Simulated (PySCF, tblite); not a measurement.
**C₄H₁₄GeO₂Si: geometry, infrared bands and NMR shifts**

Aim: predict the infrared bands and NMR shifts of C₄H₁₄GeO₂Si (`CC[C@]([GeH3])(CO)O[SiH3]`).

Programs: tblite 0.8.0 and PySCF 2.14.0, with density-fitted response routines of our own. Each step states its level of theory. These are calculated values for one molecule in the gas phase, unless marked as measured. Atoms are numbered from 0 throughout.

### Step 1. The molecule as given

22 atoms, charge 0, multiplicity 1; geometry from: force field or distance geometry start.

Bonds of the start (Å): C0–C1 1.54, C1–C2 1.49, C2–Ge3 1.94, C2–C4 1.50, C4–O5 1.41, C2–O6 1.39, O6–Si7 1.69, C0–H8 1.12, C0–H9 1.11, C0–H10 1.10, C1–H11 1.13, C1–H12 1.08, Ge3–H13 1.56, Ge3–H14 1.54, Ge3–H15 1.55, C4–H16 1.12, C4–H17 1.09, O5–H18 1.00, Si7–H19 1.46, Si7–H20 1.47, Si7–H21 1.48.

### Step 2. Relaxing the molecule with GFN2-xTB

What the job is given:

```
{"job": {"kind": "relax", "xc": "GFN2-xTB", "basis": "xTB"}, "charge": 0, "multiplicity": 1}
C      1.837100    -0.904000    -0.607500
C      0.332800    -1.160300    -0.382700
C     -0.184700     0.029800     0.353100
Ge     0.820200     0.155100     2.013000
C     -1.639200    -0.009900     0.724200
O     -1.901900     1.201700     1.396500
O      0.032400     1.136900    -0.466800
Si    -0.719500     1.052400    -1.981200
H      2.025900     0.194100    -0.672100
H      2.172900    -1.417100    -1.533400
H      2.379900    -1.272000     0.269600
H      0.265700    -2.109500     0.231200
H     -0.134800    -1.384900    -1.330600
H      1.168600    -1.318600     2.395500
H      2.147000     0.920100     1.856000
H     -0.018900     0.743500     3.173000
H     -2.311900     0.027400    -0.173800
H     -1.922600    -0.830500     1.389300
H     -1.627000     1.968100     0.823200
H     -1.508700     2.228500    -2.318800
H     -1.573200    -0.136900    -2.158800
H      0.349600     0.905300    -2.999800
```

Launch:

```console
OMP_NUM_THREADS=1 python probes_run.py task.json out
```

The driver reads the jobs from task.json and runs them one after another.

Standard output:

```text
step      E/eV     max force
  0    -748.45258    2.473
  1    -748.72049    1.191
  2    -748.83398    0.657
  3    -748.87723    0.489
  4    -748.92728    0.591
  5    -748.96280    0.540
  6    -748.99774    0.437
  7    -749.02322    0.348
  8    -749.04490    0.365
  9    -749.06360    0.367
 10    -749.08217    0.325
 11    -749.10482    0.364
 12    -749.13361    0.444
 13    -749.16241    0.403
 14    -749.18420    0.331
 15    -749.20035    0.287
 16    -749.21588    0.290
 17    -749.23308    0.321
 18    -749.25039    0.302
 19    -749.26539    0.280
 20    -749.27886    0.281
 21    -749.29254    0.254
 22    -749.30612    0.262
 23    -749.31939    0.272
 24    -749.33203    0.259
 25    -749.34363    0.333
 26    -749.35497    0.322
 27    -749.36647    0.237
 28    -749.37795    0.232
 29    -749.38920    0.221
 30    -749.39901    0.212
 31    -749.40626    0.222
 32    -749.41150    0.158
 33    -749.41549    0.156
 34    -749.41880    0.121
 35    -749.42181    0.107
 36    -749.42473    0.114
 37    -749.42765    0.134
 38    -749.43022    0.118
 39    -749.43208    0.109
 40    -749.43345    0.096
 41    -749.43482    0.092
 42    -749.43641    0.127
 43    -749.43810    0.099
 44    -749.43935    0.064
 45    -749.43994    0.052
 46    -749.44037    0.045
 47    -749.44082    0.042
 48    -749.44118    0.040
 49    -749.44149    0.042
 50    -749.44183    0.052
 51    -749.44231    0.052
 52    -749.44293    0.061
 53    -749.44358    0.058
 54    -749.44417    0.065
 55    -749.44473    0.066
 56    -749.44532    0.056
 57    -749.44587    0.051
 58    -749.44633    0.059
 59    -749.44680    0.067
 60    -749.44744    0.067
 61    -749.44830    0.060
 62    -749.44910    0.060
 63    -749.44960    0.038
 64    -749.44994    0.040
 65    -749.45032    0.048
 66    -749.45082    0.058
 67    -749.45128    0.045
 68    -749.45159    0.046
 69    -749.45182    0.032
 70    -749.45210    0.045
 71    -749.45253    0.057
 72    -749.45302    0.053
 73    -749.45336    0.061
 74    -749.45369    0.059
 75    -749.45411    0.052
 76    -749.45462    0.052
 77    -749.45509    0.046
 78    -749.45548    0.061
 79    -749.45589    0.061
 80    -749.45646    0.065
 81    -749.45714    0.070
 82    -749.45771    0.059
 83    -749.45807    0.047
 84    -749.45838    0.047
 85    -749.45877    0.047
 86    -749.45924    0.046
 87    -749.45968    0.042
 88    -749.46017    0.045
 89    -749.46068    0.051
 90    -749.46119    0.051
 91    -749.46156    0.042
 92    -749.46181    0.033
 93    -749.46202    0.031
 94    -749.46223    0.049
 95    -749.46249    0.046
 96    -749.46284    0.030
 97    -749.46318    0.037
 98    -749.46350    0.036
 99    -749.46394    0.050
100    -749.46434    0.049
101    -749.46468    0.035
102    -749.46501    0.035
103    -749.46541    0.041
104    -749.46581    0.054
105    -749.46622    0.047
106    -749.46660    0.039
107    -749.46703    0.034
108    -749.46732    0.039
109    -749.46764    0.037
110    -749.46782    0.020
111    -749.46793    0.016
112    -749.46799    0.013
113    -749.46803    0.016
114    -749.46807    0.014
115    -749.46813    0.014
116    -749.46821    0.017
117    -749.46827    0.018
118    -749.46832    0.014
119    -749.46836    0.010
120    -749.46839    0.013
121    -749.46843    0.015
122    -749.46846    0.012
123    -749.46849    0.012
124    -749.46851    0.012
125    -749.46854    0.016
126    -749.46858    0.012
127    -749.46860    0.010
```

Hardware: 1 thread of Arm Neoverse N1, shared host.

The steps of the relaxation: (not every step is listed)

```csv
step,energy from step 0 (eV),largest force (eV/Å)
0,0.0000,2.4735
1,-0.2679,1.1906
2,-0.3814,0.6571
3,-0.4247,0.4893
4,-0.4747,0.5910
5,-0.5102,0.5398
6,-0.5452,0.4368
7,-0.5706,0.3479
8,-0.5923,0.3650
19,-0.8128,0.2798
30,-0.9464,0.2125
41,-0.9822,0.0917
52,-0.9904,0.0612
63,-0.9970,0.0383
74,-1.0011,0.0594
85,-1.0062,0.0474
96,-1.0103,0.0299
107,-1.0145,0.0336
118,-1.0157,0.0141
122,-1.0159,0.0124
123,-1.0159,0.0117
124,-1.0159,0.0124
125,-1.0160,0.0158
126,-1.0160,0.0124
127,-1.0160,0.0102
```

Distances of close pairs at the start and the end, largest changes first:

```csv
bond,before (Å),after (Å),change (Å)
O6–Si7,1.693,1.620,-0.072
C2–Ge3,1.944,2.007,+0.063
Ge3–H13,1.562,1.501,-0.061
Ge3–H15,1.548,1.488,-0.060
Ge3–H14,1.540,1.496,-0.044
C1–H11,1.132,1.093,-0.040
C1–C2,1.492,1.523,+0.031
O5–H18,0.996,0.966,-0.030
```

The end geometry stands in the next job.

### Step 3. Infrared spectrum with GFN2-xTB

What the job is given:

```
{"job": {"kind": "ir", "xc": "GFN2-xTB", "basis": "xTB"}, "charge": 0, "multiplicity": 1}
C      1.876492    -1.122474    -0.689660
C      0.395499    -1.292241    -0.386412
C     -0.196515    -0.097026     0.348742
Ge     0.791219     0.476278     1.999311
C     -1.649155    -0.378184     0.726342
O     -2.182742     0.681370     1.470821
O     -0.159632     1.082633    -0.438715
Si    -0.632816     1.390877    -1.957604
H      2.053403    -0.167231    -1.178335
H      2.226653    -1.917958    -1.343428
H      2.455922    -1.152608     0.232806
H      0.242833    -2.181935     0.229430
H     -0.162879    -1.428009    -1.318735
H      1.047936    -0.673427     2.928913
H      2.111432     1.056885     1.602164
H      0.058744     1.539023     2.739415
H     -2.245224    -0.560840    -0.180793
H     -1.700032    -1.261778     1.366038
H     -2.066454     1.484464     0.946515
H     -0.398427     2.827008    -1.969007
H     -2.043463     1.050312    -2.181584
H      0.166792     0.664244    -2.947073
```

Standard output:

```text
mode    cm-1     km/mol
  1      19.2      1.15
  2      51.4      0.55
  3      94.8      0.16
  4     100.9      1.65
  5     120.4      1.73
  6     152.1      5.32
  7     194.0      3.88
  8     201.9      1.24
  9     206.7      0.89
 10     235.9      4.56
 11     295.2     17.48
 12     306.1      1.76
 13     391.3      6.62
 14     444.3    120.10
 15     487.5     35.20
 16     497.0     31.30
 17     549.4     27.64
 18     594.1     64.61
 19     631.0     45.19
 20     652.5     58.66
 21     723.1      8.78
 22     756.2    193.61
 23     764.6    610.78
 24     812.5    223.21
 25     830.2    107.66
 26     834.9     54.99
 27     844.9    292.81
 28     877.5    112.08
 29     953.1     18.80
 30     986.4     19.11
 31    1043.4     88.32
 32    1045.8     60.44
 33    1092.0    107.61
 34    1119.0     15.22
 35    1136.5     46.16
 36    1145.3     17.10
 37    1182.4     35.86
 38    1256.9      4.10
 39    1302.1     13.60
 40    1333.1     19.03
 41    1346.3     56.01
 42    1407.2      5.78
 43    1472.1      2.62
 44    1479.1      0.77
 45    1489.7      5.35
 46    1492.2      3.16
 47    1967.9    180.69
 48    2059.6    443.00
 49    2110.6    355.70
 50    2202.9    394.39
 51    2243.7    214.48
 52    2333.7    257.71
 53    2865.6     91.53
 54    2934.9     71.71
 55    2964.4     21.25
 56    2983.6     40.09
 57    3003.0     40.57
 58    3033.2     39.40
 59    3038.3     21.45
 60    3503.0     15.35
```

Hardware: 1 thread of Arm Neoverse N1, shared host.

Which atoms move in the most intense modes:

```csv
cm⁻¹,km/mol,atoms
765,610.8,"H14 26 %, H13 26 %, H15 25 %"
812,223.2,"H21 37 %, H20 33 %, H19 22 %"
845,292.8,"H20 39 %, H21 38 %, H19 12 %"
2060,443.0,"H14 68 %, H13 29 %"
2111,355.7,H15 88 %
2203,394.4,"H20 82 %, H21 15 %"
2244,214.5,"H21 82 %, H20 15 %"
2334,257.7,H19 97 %
```

### Step 4. Shielding tensors: PBE0/pcSseg-1

Settings changed since step 3:

```diff
@@ -1,2 +1,2 @@
-{"job": {"kind": "ir", "xc": "GFN2-xTB", "basis": "xTB"}, "charge": 0, "multiplicity": 1}
+{"job": {"kind": "nmr", "xc": "PBE0", "basis": "pcSseg-1"}, "charge": 0, "multiplicity": 1}
 C      1.876492    -1.122474    -0.689660
```

With the program's defaults for keys left out, this is: GIAO PBE0/pcSseg-1 NMR shielding, non-relativistic, gas phase.

Standard output:

```text
coarse grid: 79520 points
cycle   1  E = -2676.6063422549  dE =  1.725e-01  |g| = 1.202e+00  |ddm| = 4.190e+00
cycle   2  E = -2676.4082082560  dE =  1.981e-01  |g| = 1.556e+00  |ddm| = 1.926e+00
cycle   3  E = -2676.7713993274  dE = -3.632e-01  |g| = 2.431e-01  |ddm| = 1.390e+00
cycle   4  E = -2676.7807759969  dE = -9.377e-03  |g| = 7.538e-02  |ddm| = 2.104e-01
cycle   5  E = -2676.7815128972  dE = -7.369e-04  |g| = 1.668e-02  |ddm| = 6.102e-02
cycle   6  E = -2676.7815554700  dE = -4.257e-05  |g| = 5.806e-03  |ddm| = 1.615e-02
cycle   7  E = -2676.7815606490  dE = -5.179e-06  |g| = 9.286e-04  |ddm| = 5.018e-03
final grid: 167424 points
cycle   8  E = -2676.7817306025  dE = -9.145e-08  |g| = 1.173e-03  |ddm| = 3.842e-03
cycle   9  E = -2676.7817302770  dE =  3.256e-07  |g| = 1.744e-03  |ddm| = 2.865e-03
cycle  10  E = -2676.7817308874  dE = -6.104e-07  |g| = 1.236e-04  |ddm| = 1.670e-03
cycle  11  E = -2676.7817308904  dE = -3.025e-09  |g| = 2.649e-05  |ddm| = 1.285e-04
cycle  12  E = -2676.7817308905  dE = -9.231e-11  |g| = 7.614e-06  |ddm| = 2.407e-05
converged SCF energy = -2676.7817308905

GIAO shielding tensors (ppm)
atom      isotropic    diamagn.    paramagn.     s11        s22        s33       span
  0 C      173.710     248.397     -74.687    162.297    176.102    182.731     20.434
  1 C      155.311     248.732     -93.421    145.324    148.572    172.038     26.714
  2 C       99.854     247.888    -148.034     89.800     95.227    114.534     24.734
  3 Ge    1575.817    2756.224   -1180.407   1512.037   1529.849   1685.565    173.528
  4 C      115.755     246.309    -130.554     89.353    108.824    149.087     59.734
  5 O      291.772     391.649     -99.877    272.456    289.965    312.896     40.440
  6 O      310.812     401.442     -90.631    281.147    309.869    341.419     60.271
  7 Si     404.914     881.829    -476.915    363.518    377.209    474.015    110.497
  8 H       30.229      32.020      -1.790     25.867     30.189     34.632      8.764
  9 H       30.571      28.952       1.619     25.636     27.347     38.729     13.093
 10 H       30.484      30.789      -0.305     24.812     30.902     35.738     10.926
 11 H       30.169      32.536      -2.367     25.838     29.091     35.577      9.739
 12 H       30.142      33.456      -3.314     26.289     29.182     34.957      8.668
 13 H       28.143      30.102      -1.959     21.364     22.725     40.339     18.975
 14 H       28.226      30.544      -2.318     21.515     24.541     38.621     17.106
 15 H       27.730      29.926      -2.196     20.220     24.493     38.477     18.256
 16 H       27.624      32.216      -4.592     23.807     27.680     31.384      7.577
 17 H       28.197      31.449      -3.252     24.442     28.086     32.064      7.622
 18 H       30.102      34.468      -4.366     21.080     30.033     39.193     18.113
 19 H       27.021      30.329      -3.309     22.977     24.936     33.149     10.172
 20 H       26.695      30.671      -3.976     22.531     25.075     32.481      9.951
 21 H       26.817      30.728      -3.911     22.558     25.831     32.061      9.502
```

Wall time 2 min (1 thread of Arm Neoverse N1, shared host); peak memory 1 GiB.

Shifts follow as δ = σ(reference) − σ, with reference shieldings (ppm) from runs at the same level and on the same kind of geometry: ¹H TMS 31.72, ¹³C TMS 186.9, ²⁹Si TMS 349.2, ¹⁷O H2O 336.1, ⁷³Ge GeMe4 1331. The references are single molecules in the gas phase, so shifts against H2O, NH3, PH3, H3PO4 or CFCl3 are not on the usual liquid scales and can be off by tens of ppm. Atoms listed in one row are averaged.

```csv
atoms,environment,σ (ppm),δ (ppm)
C2,fully substituted sp3 carbon bonded to Ge and O,99.9,87.1
C4,sp3 CH2 bonded to O,115.8,71.2
C1,sp3 CH2,155.3,31.6
C0,methyl carbon,173.7,13.2
"H19, H20, H21",hydrogen on a silicon bonded to O,26.84,4.87
H16,hydrogen on an sp3 CH2 bonded to O,27.62,4.09
"H13, H14, H15",hydrogen on a germanium bonded to C,28.03,3.68
H17,hydrogen on an sp3 CH2 bonded to O,28.20,3.52
H18,hydrogen on an alcohol oxygen,30.10,1.61
H12,hydrogen on an sp3 CH2,30.14,1.57
H11,hydrogen on an sp3 CH2,30.17,1.55
"H8, H9, H10",hydrogen on a methyl carbon,30.43,1.29
Ge3,"germanium bonded to C, 3 H",1576,-245
O5,alcohol oxygen,291.8,44.3
O6,"oxygen bonded to C, Si",310.8,25.3
Si7,"silicon bonded to O, 3 H",404.9,-55.8
```

Charges from the same density, by scheme (e):

```csv
atoms,Mulliken,IAO,Hirshfeld,ESP fit
C0,-0.25,-0.41,-0.12,-0.19
C1,-0.18,-0.26,-0.07,0.08
C2,-0.41,0.00,0.02,0.16
Ge3,0.33,0.46,0.28,0.25
C4,0.21,-0.06,-0.01,0.02
O5,-0.45,-0.54,-0.22,-0.57
O6,-0.65,-0.65,-0.21,-0.42
Si7,0.66,0.84,0.37,0.54
```

Mayer bond orders: C0–C1 1.05, C1–C2 0.99, C2–Ge3 0.79, C2–C4 0.97, C4–O5 0.95, C2–O6 0.75, O6–Si7 0.94.

### Step 5. Outcome

```
                                                              quantity                                               value
                             strongest single infrared mode (GFN2-xTB)                                765 cm⁻¹, 611 km/mol
                                          zero-point energy (GFN2-xTB)                                      103.2 kcal/mol
                                ¹³C shifts against TMS (PBE0/pcSseg-1)                          87.1, 71.2, 31.6, 13.2 ppm
¹H shifts against TMS (PBE0/pcSseg-1, means over atoms taken as alike)  4.87, 4.09, 3.68, 3.52, 1.61, 1.57, 1.55, 1.29 ppm
                             ⁷³Ge shifts against GeMe4 (PBE0/pcSseg-1)                                            -245 ppm
                                ¹⁷O shifts against H2O (PBE0/pcSseg-1)                                      44.3, 25.3 ppm
                               ²⁹Si shifts against TMS (PBE0/pcSseg-1)                                           -55.8 ppm
```

In words: Over 127 steps the energy fell by 1.016 eV; of the close pairs, O6–Si7 changed most, 1.693 to 1.620 Å. All 60 modes are real, so the xTB geometry is a minimum. The strongest single mode, at 765 cm⁻¹, has its largest shares on H14, H13 and H15 (the list is cut at 3 atoms). GFN2-xTB is a fitted tight-binding method: band positions and strengths are rough. Its intensities can rank the bands wrongly. The most deshielded carbon is C2 (fully substituted sp3 carbon bonded to Ge and O), at 87.1 ppm: pulled downfield by the heteroatom. At PBE0/pcSseg-1: The largest span, 174 ppm, is at Ge3, where the paramagnetic term is -1180 ppm. Spin-orbit coupling is left out, which matters for shieldings and couplings at and beside the heavy atoms.
